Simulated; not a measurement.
**Sn2As3: from a guess to a relaxed structure**

Aim: relax a trial structure of Sn2As3 and see where it ends.

Method: DFT PBE, scalar-relativistic, plane waves, PAW.

### 1 The starting structure

The structure is cubic, space group Pm-3m (No. 221). The conventional cell has a = 5.087 Å, b = 5.087 Å, c = 5.087 Å, α = 90.00°, β = 90.00°, γ = 90.00°. Around Sn (site symmetry m-3m) lie 12 As at 3.60 Å. Sn (site symmetry m-3m) has 6 As at 2.54 Å as nearest neighbours. As (site symmetry 4/mmm) is surrounded by 6 Sn at 2.54 to 3.60 Å.

Coordinates:

```xyz
5
Lattice="5.0865 0.0000 0.0000 0.0000 5.0865 0.0000 0.0000 0.0000 5.0865" Properties=species:S:1:pos:R:3 pbc="T T T"
Sn    0.0000    0.0000    0.0000
Sn    2.5433    2.5433    2.5433
As    0.0000    2.5433    2.5433
As    2.5433    0.0000    2.5433
As    2.5433    2.5433    0.0000
```

A structure generator made this guess: random cell by space group and Wyckoff sites (Pm-3m, No. 221). The dimensions are guesses.

### 2 Probe: one point on a coarse mesh

Contents of input.yaml:

```yaml
crystal:
  lattice:
    - [5.08653245, 0.0, 0.0]
    - [0.0, 5.08653245, 0.0]
    - [0.0, 0.0, 5.08653245]
  atoms:
    - { symbol: Sn, position: [0.0, 0.0, 0.0] }
    - { symbol: Sn, position: [0.5, 0.5, 0.5] }
    - { symbol: As, position: [0.0, 0.5, 0.5] }
    - { symbol: As, position: [0.5, 0.0, 0.5] }
    - { symbol: As, position: [0.5, 0.5, 0.0] }
basis:
  ecutwfc: 420
kpoints:
  mp_grid: { grid: [4, 4, 4] }
hamiltonian:
  xc: pbe
scf:
  occupations: { method: gaussian, width: 0.1 }
  lower_state_search: "off"
output:
  forces: true
  stress: true
  eigenvalues: true
```

The run is started by

```
> dft run input.yaml --threads 1 --pin off --max-ram 2560MiB --backend cpu --events-out ev --progress --plain --runs-dir out
```

Standard output, shortened:

```text
[...]
SCF converged after 7 iterations
Free energy (F): -26613.088320 eV
[...]
E sigma→0 (E₀):  -26613.083589 eV
Entropy (-TS):   -0.009460 eV (-1.892 meV/atom)
Fermi energy:    9.074178 eV
[...]
--- Forces (eV/Å), atoms counted from 1 ---
  atom   1  Sn    -0.00000000    -0.00000000     0.00000000
  atom   2  Sn     0.00000000    -0.00000000     0.00000000
  atom   3  As     0.00000000     0.00000000    -0.00000000
  atom   4  As     0.00000000     0.00000000     0.00000000
  atom   5  As     0.00000000    -0.00000000    -0.00000000
[...]
--- Stress (GPa, compression-positive) ---
        4.856376      -0.000000       0.000000
       -0.000000       4.856376       0.000000
       -0.000000      -0.000000       4.856376
  P = ⅓ Tr σ = 4.8564 GPa (48.564 kbar)
--- Band table (eV; the first three rows and the last of 10) ---
[...]
```

It took 7.7 s on 1 thread of Intel Xeon at 2.50GHz (Skylake/Cascade Lake), shared host; peak memory 0.41 GiB.

From the probe: pressure 4.9 GPa, largest force 0.00 eV/Å, gap on this mesh none (metal). A cheap, loose relaxation comes first.

### 3 A loose first relaxation

Edit input.yaml of step 2 so:

```diff
@@ -24 +24,6 @@
   eigenvalues: true
+relax:
+  adjacent_minimum: "off"
+  f_tol: 0.04
+  max_steps: 70
+  cell: { stress_tol: 0.4 }
```

The run is started by

```
> dft run input.yaml --threads 1 --pin off --max-ram 2560MiB --backend cpu --events-out ev --progress --plain --runs-dir out
```

Standard output:

```text
Warning: RAYON_NUM_THREADS=1 ignored (pool sized by the plan → 1); use --threads N
Engine: dft, x86_64-unknown-linux-gnu
Pseudopotentials: kind: paw
Pseudopotential: Sn, paw, valence charge 14, recommended cutoff 420 eV (normal), Sn.paw
Pseudopotential: As, paw, valence charge 15, recommended cutoff 420 eV (normal), As.paw
Functional definition: PBE
  parameter kappa = 0.804
  parameter beta = 0.06672455060314922
  exchange = pbe_x(kappa = kappa, mu = beta*pi^2/3)
  correlation = pbe_c(beta = beta)
Crystal: 5 atoms, lattice volume = 131.603 Å³
Basis set: ecut = 420 eV, 2553 PW (Γ), exchange–correlation on 72×72×72 points (8 copies of the dense FFT grid, shifted against one another)
Bands: 44, of which v1, the nominal top of the filled ones, is band 37 counted from 1 (36 counted from 0)
Symmetry: 48 space group operations
Space group: Pm-3m (ITA 221), of the structure as read, at distance tolerance 5.1e-5 Å
k-points: 10 of 64
Non-local potential: Sn, projectors of the file, l = 0: 2, l = 1: 2, l = 2: 2, l = 3: 2
Non-local potential: As, projectors of the file, l = 0: 2, l = 1: 2, l = 2: 3, l = 3: 1
PAW form: soft (Blöchl's): semilocal exchange-correlation on the pseudo side does not see the compensation charge
PAW one-centre angular grid: Sn, 590 points (default); XC on 64 Gauss nodes
PAW one-centre angular grid: As, 590 points (default); XC on 64 Gauss nodes
Initial density: superposition of atomic densities (neutral atoms: chi_scale 0, normalization atom), corrected by the library's trained network
Initial wavefunctions: pseudopotential atomic-orbital guess
Functional: x = pbe(κ = 0.804, μ = 0.2195149727645171), c = pbe(β = 0.06672455060314922)
SCF iter   1: F=—  HF=-26613.091551 eV  |F-HF|=—  |Δ(HF+E_count)|=         —  Δρ=2.30e-3  dr2=1.06e-2  ethr=1.77e-3  ⟨swp⟩=7.4  Hψ=1860  notcnv=0
preconditioner: auto → Resta (q_TF=auto, 2.473 Å⁻¹)  ε∞=4.7  [insulator: Δε(μ)=0.300 eV  Ē_g=8.019 eV  σ=0.100 eV  W_gap=0.88  n_scr=32 (ndim 8)  ℏωp=15.5 eV  f_vac=0.001  D(μ)=1.86/eV (n_scr^D=6)  ε∞_Penn≈4.7]
SCF iter   2: F=—  HF=-26613.088988 eV  |F-HF|=—  |Δ(HF+E_count)|=   2.56e-3  Δρ=1.26e-3  dr2=3.04e-3  ethr=1.45e-5  ⟨swp⟩=2.0  Hψ=607  notcnv=0  defer=1
SCF iter   3: F=—  HF=-26613.088383 eV  |F-HF|=—  |Δ(HF+E_count)|=   6.05e-4  Δρ=2.64e-4  dr2=8.69e-5  ethr=4.16e-6  ⟨swp⟩=2.0  Hψ=781  notcnv=0  defer=1
SCF iter   4: F=—  HF=-26613.088277 eV  |F-HF|=—  |Δ(HF+E_count)|=   1.06e-4  Δρ=1.13e-4  dr2=2.51e-5  ethr=1.19e-7  ⟨swp⟩=2.0  Hψ=787  notcnv=0  defer=1
SCF iter   5: F=—  HF=-26613.088318 eV  |F-HF|=—  |Δ(HF+E_count)|=   4.12e-5  Δρ=4.61e-5  dr2=5.13e-6  ethr=3.43e-8  ⟨swp⟩=2.3  Hψ=560  notcnv=0  defer=1
SCF iter   6: F=—  HF=-26613.088319 eV  |F-HF|=—  |Δ(HF+E_count)|=   1.42e-6  Δρ=1.10e-5  dr2=1.60e-7  ethr=7.03e-9  ⟨swp⟩=2.6  Hψ=740  notcnv=0  defer=1
SCF iter   7: F=-26613.088320 eV  HF=-26613.088320 eV  |F-HF|=1.09e-11  |Δ(HF+E_count)|=   5.75e-8  Δρ=3.84e-6  dr2=2.52e-8  ethr=1.37e-10  ⟨swp⟩=9.1  Hψ=1911  notcnv=0
SCF 1 converged in 7 iterations: F = -26613.088320 eV  dr2 = 2.52e-8
relax step   1: F+E_penalty+E_count = -26613.08831953 eV  Δ(F+E_penalty+E_count) = +0.000e0 eV  max|allowed force component| = 2.724e-29 eV/Å  Δτ_max = 0.0000 Å  P = +4.856 GPa  Ω = 131.603 Å³  (7 SCF iters, dr2 threshold 1.00e-7 eV, accepted)
Crystal: 5 atoms, lattice volume = 144.860 Å³
Basis set: ecut = 420 eV, 2897 PW (Γ), exchange–correlation on 72×72×72 points (8 copies of the dense FFT grid, shifted against one another)
Initial density: handed on by an earlier stage of this run
Initial wavefunctions: those handed on with the density
iter 1 solved again at ethr=6.90e-6 eV; its pass at ethr=3.10e-3 eV (dr2=5.04e-3 eV) is discarded
SCF iter   1: F=—  HF=-26613.249587 eV  |F-HF|=—  |Δ(HF+E_count)|=         —  Δρ=1.95e-3  dr2=4.74e-3  ethr=6.90e-6  ⟨swp⟩=2.2  Hψ=2537  notcnv=0
preconditioner: auto → Resta (q_TF=auto, 2.434 Å⁻¹)  ε∞=4.8  [insulator: Δε(μ)=0.186 eV  Ē_g=7.583 eV  σ=0.100 eV  W_gap=0.72  n_scr=32 (ndim 8)  ℏωp=14.8 eV  f_vac=0.005  D(μ)=1.93/eV (n_scr^D=6)  ε∞_Penn≈4.8]
SCF iter   2: F=—  HF=-26613.249394 eV  |F-HF|=—  |Δ(HF+E_count)|=   1.93e-4  Δρ=1.14e-3  dr2=1.71e-3  ethr=6.50e-6  ⟨swp⟩=1.0  Hψ=440  notcnv=0
SCF iter   3: F=—  HF=-26613.249385 eV  |F-HF|=—  |Δ(HF+E_count)|=   9.50e-6  Δρ=1.33e-4  dr2=3.33e-5  ethr=2.35e-6  ⟨swp⟩=2.0  Hψ=543  notcnv=0
SCF iter   4: F=—  HF=-26613.249432 eV  |F-HF|=—  |Δ(HF+E_count)|=   4.78e-5  Δρ=8.10e-5  dr2=9.73e-6  ethr=4.56e-8  ⟨swp⟩=2.0  Hψ=811  notcnv=0
SCF iter   5: F=—  HF=-26613.249439 eV  |F-HF|=—  |Δ(HF+E_count)|=   6.06e-6  Δρ=2.17e-5  dr2=1.04e-6  ethr=1.33e-8  ⟨swp⟩=3.0  Hψ=850  notcnv=0
SCF iter   6: F=-26613.249439 eV  HF=-26613.249439 eV  |F-HF|=2.47e-8  |Δ(HF+E_count)|=   4.04e-7  Δρ=5.74e-6  dr2=7.24e-8  ethr=6.85e-10  ⟨swp⟩=6.7  Hψ=1778  notcnv=0
SCF 2 converged in 6 iterations: F = -26613.249439 eV  dr2 = 7.24e-8
relax step   2: F+E_penalty+E_count = -26613.24943894 eV  Δ(F+E_penalty+E_count) = -1.611e-1 eV  max|allowed force component| = 2.196e-29 eV/Å  Δτ_max = 0.0000 Å  P = -0.432 GPa  Ω = 144.860 Å³  energy of the carried Pulay correction = -3.080e-3 eV  (6 SCF iters, dr2 threshold 5.00e-7 eV, accepted)
Crystal: 5 atoms, lattice volume = 143.677 Å³
Basis set: ecut = 420 eV, 2801 PW (Γ), exchange–correlation on 72×72×72 points (8 copies of the dense FFT grid, shifted against one another)
iter 1 solved again at ethr=9.10e-8 eV; its pass at ethr=3.10e-3 eV (dr2=6.65e-5 eV) is discarded
SCF iter   1: F=—  HF=-26613.251488 eV  |F-HF|=—  |Δ(HF+E_count)|=         —  Δρ=1.60e-4  dr2=3.08e-5  ethr=9.10e-8  ⟨swp⟩=3.0  Hψ=2309  notcnv=0
preconditioner: auto → Resta (q_TF=auto, 2.437 Å⁻¹)  ε∞=4.8  [insulator: Δε(μ)=0.180 eV  Ē_g=7.620 eV  σ=0.100 eV  W_gap=0.71  n_scr=32 (ndim 8)  ℏωp=14.9 eV  f_vac=0.002  D(μ)=1.87/eV (n_scr^D=6)  ε∞_Penn≈4.8]
SCF iter   2: F=—  HF=-26613.251545 eV  |F-HF|=—  |Δ(HF+E_count)|=   5.67e-5  Δρ=9.32e-5  dr2=1.09e-5  ethr=4.23e-8  ⟨swp⟩=1.0  Hψ=440  notcnv=0
iter 3 did not close the SCF: its close was put off for the readings that it lacked (scf_convergence_deferred on its scf_iter line)
SCF iter   3: F=-26613.251544 eV  HF=-26613.251544 eV  |F-HF|=3.00e-7  |Δ(HF+E_count)|=   4.57e-7  Δρ=1.02e-5  dr2=1.91e-7  ethr=1.50e-8  ⟨swp⟩=2.3  Hψ=629  notcnv=0
iter 4 did not close the SCF: its close was put off for the readings that it lacked (scf_convergence_deferred on its scf_iter line)
SCF iter   4: F=-26613.251544 eV  HF=-26613.251544 eV  |F-HF|=2.61e-8  |Δ(HF+E_count)|=   9.85e-8  Δρ=6.31e-6  dr2=5.59e-8  ethr=2.62e-10  ⟨swp⟩=2.0  Hψ=810  notcnv=0
iter 5 did not close the SCF: its close was put off for the readings that it lacked (scf_convergence_deferred on its scf_iter line)
SCF iter   5: F=-26613.251544 eV  HF=-26613.251544 eV  |F-HF|=8.73e-10  |Δ(HF+E_count)|=   3.09e-8  Δρ=1.41e-6  dr2=4.28e-9  ethr=7.65e-11  ⟨swp⟩=2.0  Hψ=551  notcnv=0
SCF iter   6: F=-26613.251544 eV  HF=-26613.251544 eV  |F-HF|=7.28e-12  |Δ(HF+E_count)|=   1.53e-9  Δρ=3.58e-7  dr2=2.41e-10  ethr=5.87e-12  ⟨swp⟩=2.2  Hψ=1276  notcnv=0
SCF 3 converged in 6 iterations: F = -26613.251544 eV  dr2 = 2.41e-10
relax step   3: F+E_penalty+E_count = -26613.25154442 eV  Δ(F+E_penalty+E_count) = -2.105e-3 eV  max|allowed force component| = 8.559e-30 eV/Å  Δτ_max = 0.0000 Å  P = -0.064 GPa  Ω = 143.677 Å³  energy of the carried Pulay correction = -2.817e-3 eV  (6 SCF iters, dr2 threshold 4.68e-7 eV, accepted)
Initial wavefunctions: pseudopotential atomic-orbital guess (no wavefunctions were taken with the density)
iter 1 solved again at ethr=3.43e-7 eV; its pass at ethr=3.10e-3 eV (dr2=2.51e-4 eV) is discarded
SCF iter   1: F=—  HF=-26613.254386 eV  |F-HF|=—  |Δ(HF+E_count)|=         —  Δρ=9.14e-5  dr2=1.60e-6  ethr=3.43e-7  ⟨swp⟩=2.9  Hψ=2738  notcnv=0
preconditioner: auto → Resta (q_TF=auto, 2.437 Å⁻¹)  ε∞=4.8  [insulator: Δε(μ)=0.181 eV  Ē_g=7.620 eV  σ=0.100 eV  W_gap=0.71  n_scr=32 (ndim 8)  ℏωp=14.9 eV  f_vac=0.002  D(μ)=1.87/eV (n_scr^D=6)  ε∞_Penn≈4.8]
SCF iter   2: F=—  HF=-26613.254475 eV  |F-HF|=—  |Δ(HF+E_count)|=   8.90e-5  Δρ=4.89e-5  dr2=6.33e-7  ethr=2.20e-9  ⟨swp⟩=2.1  Hψ=809  notcnv=0
SCF iter   3: F=—  HF=-26613.254484 eV  |F-HF|=—  |Δ(HF+E_count)|=   9.15e-6  Δρ=1.59e-5  dr2=8.44e-8  ethr=8.67e-10  ⟨swp⟩=2.0  Hψ=555  notcnv=0
iter 4 did not close the SCF: its close was put off for the readings that it lacked (scf_convergence_deferred on its scf_iter line)
SCF iter   4: F=-26613.254485 eV  HF=-26613.254485 eV  |F-HF|=6.48e-10  |Δ(HF+E_count)|=   8.01e-7  Δρ=1.61e-6  dr2=2.11e-9  ethr=1.16e-10  ⟨swp⟩=2.0  Hψ=806  notcnv=0
iter 5 did not close the SCF: its close was put off for the readings that it lacked (scf_convergence_deferred on its scf_iter line)
SCF iter   5: F=-26613.254485 eV  HF=-26613.254485 eV  |F-HF|=8.26e-10  |Δ(HF+E_count)|=  7.28e-10  Δρ=4.49e-7  dr2=2.01e-10  ethr=2.89e-12  ⟨swp⟩=2.0  Hψ=807  notcnv=0
SCF iter   6: F=-26613.254485 eV  HF=-26613.254485 eV  |F-HF|=0.00e0  |Δ(HF+E_count)|=  9.35e-10  Δρ=4.27e-8  dr2=2.21e-12  ethr=1.00e-12  ⟨swp⟩=3.2  Hψ=1264  notcnv=0
SCF 4 converged in 6 iterations: F = -26613.254485 eV  dr2 = 2.21e-12
relax step   4: F+E_penalty+E_count = -26613.25448470 eV  Δ(F+E_penalty+E_count) = -2.940e-3 eV  max|allowed force component| = 1.499e-29 eV/Å  Δτ_max = 0.0000 Å  P = -0.059 GPa  Ω = 143.677 Å³  stress off target by 5.93e-2 GPa  SCF on the basis re-selected at this cell (its energy is not comparable with the rows above)  (6 SCF iters)
basis re-selected at this cell: Δ(F+E_penalty+E_count) = -2.940e-3 eV, ΔP = +0.004 GPa vs the last step (what re-selecting the basis moved, of the pressure what is left beyond the Pulay correction that the steps carried, after the strain that the cell walked since its last selection, with what the two solves' SCF thresholds leave and, on support functions, any second-order correction that the steps lacked; it is no measure of the basis error at this ecutwfc). This SCF's stress stands 5.93e-2 GPa from its target on what of the cell is left free (relax.cell.stress_tol is 4.00e-1 GPa) and its largest allowed force component is 1.50e-29 eV/Å (relax.f_tol is 4.00e-2 eV/Å): within both
SCF converged after 6 iterations
Free energy (F): -26613.254485 eV
Harris-Foulkes:  -26613.254485 eV  (|F-HF|=0.00e0)
Internal energy: -26613.245112 eV  (E = F + TS)
E sigma→0 (E₀):  -26613.249798 eV
Entropy (-TS):   -0.009373 eV (-1.875 meV/atom)
Fermi energy:    7.880055 eV
--- Per-component energies (eV) ---
  E_band       = -1052.120508
  E_kinetic    = 674.423501
  E_local      = -7956.685448  (includes V_loc(G=0)·N_el)
  E_nonlocal   = -2078.123703
  E_hartree    = 4370.009413
  E_xc         = -998.987562
  E_vxc        = -424.286195  (∫ρ·V_xc dr)
  E_paw        = -13773.978297  (= ΣΔE_a)
  E_vpaw       = -7.467471  (= ΣTr[D̂ρ^β])
  E_aug_tail   = 0.000022  (compensation charges beyond the density's cutoff)
  E_ewald      = -6849.903037
  E_smearing   = -0.009373  (= −TS)
  E_closure    = 0.000000  (closes the sum)
  Σ components = -26613.254485   (vs F -26613.254485, Δ=0.00e0)
--- Forces (eV/Å), atoms counted from 1 ---
  atom   1  Sn     0.00000000     0.00000000     0.00000000
  atom   2  Sn     0.00000000    -0.00000000    -0.00000000
  atom   3  As     0.00000000    -0.00000000     0.00000000
  atom   4  As     0.00000000     0.00000000    -0.00000000
  atom   5  As     0.00000000    -0.00000000     0.00000000
  max |Σ_I F_I| component: 1.97e-29 eV/Å
--- Stress (GPa, compression-positive) ---
       -0.059347       0.000000      -0.000000
        0.000000      -0.059347       0.000000
       -0.000000       0.000000      -0.059347
  P = ⅓ Tr σ = -0.0593 GPa (-0.593 kbar)
--- Band table (eV; the first three rows and the last of 10) ---
  k-point 0: bands = ["-27.8665", "-27.8641", "-27.8641", "-27.8418", "-27.8418", "-27.8418", "-27.8365", "-27.8365", "-27.8365", "-27.8109", "-27.8109", "-27.8109", "-27.8108", "-27.8108", "-27.8086", "-14.0605", "-14.0605", "-14.0593", "-14.0593", "-14.0593", "-13.9463", "-13.9463", "-13.8243", "-13.8243", "-13.8243", "-4.9190", "-1.7296", "-1.7296", "1.3851", "2.9093", "2.9093", "2.9093", "4.7551", "7.0427", "7.0427", "7.0427", "7.5966", "7.5966", "7.5966", "10.9866", "10.9866", "10.9866", "12.4131", "12.4131"]
  k-point 1: bands = ["-27.8660", "-27.8641", "-27.8638", "-27.8418", "-27.8410", "-27.8410", "-27.8373", "-27.8373", "-27.8365", "-27.8109", "-27.8109", "-27.8109", "-27.8108", "-27.8105", "-27.8088", "-14.0604", "-14.0600", "-14.0595", "-14.0595", "-14.0593", "-13.9464", "-13.9437", "-13.8252", "-13.8252", "-13.8243", "-4.6891", "-2.3105", "-1.7142", "1.2004", "2.9620", "3.0802", "3.0802", "5.3472", "6.6260", "6.6260", "7.2317", "7.5624", "7.5624", "8.2557", "9.7054", "10.4572", "10.4572", "12.8388", "13.4261"]
  k-point 2: bands = ["-27.8657", "-27.8641", "-27.8633", "-27.8418", "-27.8392", "-27.8392", "-27.8391", "-27.8391", "-27.8365", "-27.8109", "-27.8109", "-27.8109", "-27.8108", "-27.8101", "-27.8093", "-14.0603", "-14.0596", "-14.0596", "-14.0594", "-14.0592", "-13.9464", "-13.9410", "-13.8262", "-13.8262", "-13.8243", "-4.3209", "-2.9969", "-1.6986", "1.3630", "2.4083", "3.2912", "3.2912", "6.1003", "6.1003", "6.9353", "7.0084", "7.7441", "7.7441", "8.0931", "9.9692", "9.9692", "10.3714", "11.7107", "13.2804"]
  k-point 9: bands = ["-27.8634", "-27.8634", "-27.8634", "-27.8395", "-27.8395", "-27.8395", "-27.8387", "-27.8387", "-27.8387", "-27.8117", "-27.8105", "-27.8105", "-27.8100", "-27.8100", "-27.8100", "-14.0600", "-14.0600", "-14.0600", "-14.0589", "-14.0589", "-13.9381", "-13.9381", "-13.8281", "-13.8281", "-13.8281", "-2.7903", "-2.7903", "-2.7903", "-1.5609", "1.4191", "4.2672", "4.2672", "4.2672", "7.9725", "7.9725", "9.1516", "9.1516", "9.1516", "10.3090", "10.3090", "10.3090", "11.0207", "11.0207", "11.0207"]
--- Relaxed structure (3 steps of the walk, 3 accepted, 1 SCFs on fresh bases) ---
  F+E_penalty+E_count = -26613.25448470 eV   max|allowed force component| = 1.499e-29 eV/Å   (the final SCF, on the basis selected at the relaxed cell)
  cell:  # Å, volume = 143.6772 Å³
    - [5.237562815601569, 9.950638046000716e-34, 5.135813185032629e-34]
    - [7.382731453484405e-34, 5.237562815601569, 0.0]
    - [7.703719777548943e-34, 0.0, 5.237562815601569]
  atoms:
    - { symbol: Sn, position: [-8.329929906670368e-35, 5.127324279979987e-37, 8.282600759478011e-36] }
    - { symbol: Sn, position: [0.5, 0.5, 0.5] }
    - { symbol: As, position: [1.7669548286976567e-35, 0.5, 0.5] }
    - { symbol: As, position: [0.5, -1.0649058119309522e-36, 0.5] }
    - { symbol: As, position: [0.5, 0.5, -1.972047799876454e-36] }
```

Wall time 33 s (1 thread of Intel Xeon at 2.50GHz (Skylake/Cascade Lake), shared host); peak memory 0.43 GiB.

The steps of the relaxation:

```csv
step,E - E(step 1) (eV/cell),largest force component (eV/Å),pressure (GPa),volume (Å³)
1,0.0000,0.0000,4.86,131.60
2,-0.1611,0.0000,-0.43,144.86
3,-0.1632,0.0000,-0.06,143.68
4,-0.1662,0.0000,-0.06,143.68
```

Step 1 is the start. Step 4 repeats the geometry before it on a plane-wave basis chosen anew for that cell, so its energy need not be comparable with the rows above.

|  | before | after | change |
| --- | --- | --- | --- |
| a (Å) | 5.087 | 5.238 | +3.0 % |
| b (Å) | 5.087 | 5.238 | +3.0 % |
| c (Å) | 5.087 | 5.238 | +3.0 % |
| volume (Å³/atom) | 26.32 | 28.74 | +9.2 % |
| shortest distance (Å) | 2.543 | 2.619 | +3.0 % |
| space group (0.01 Å) | Pm-3m | Pm-3m | same |

Forces and stress were held to the start's 48 operations: a distortion of lower symmetry was not tested.

(Continued in part 2 of 2.)
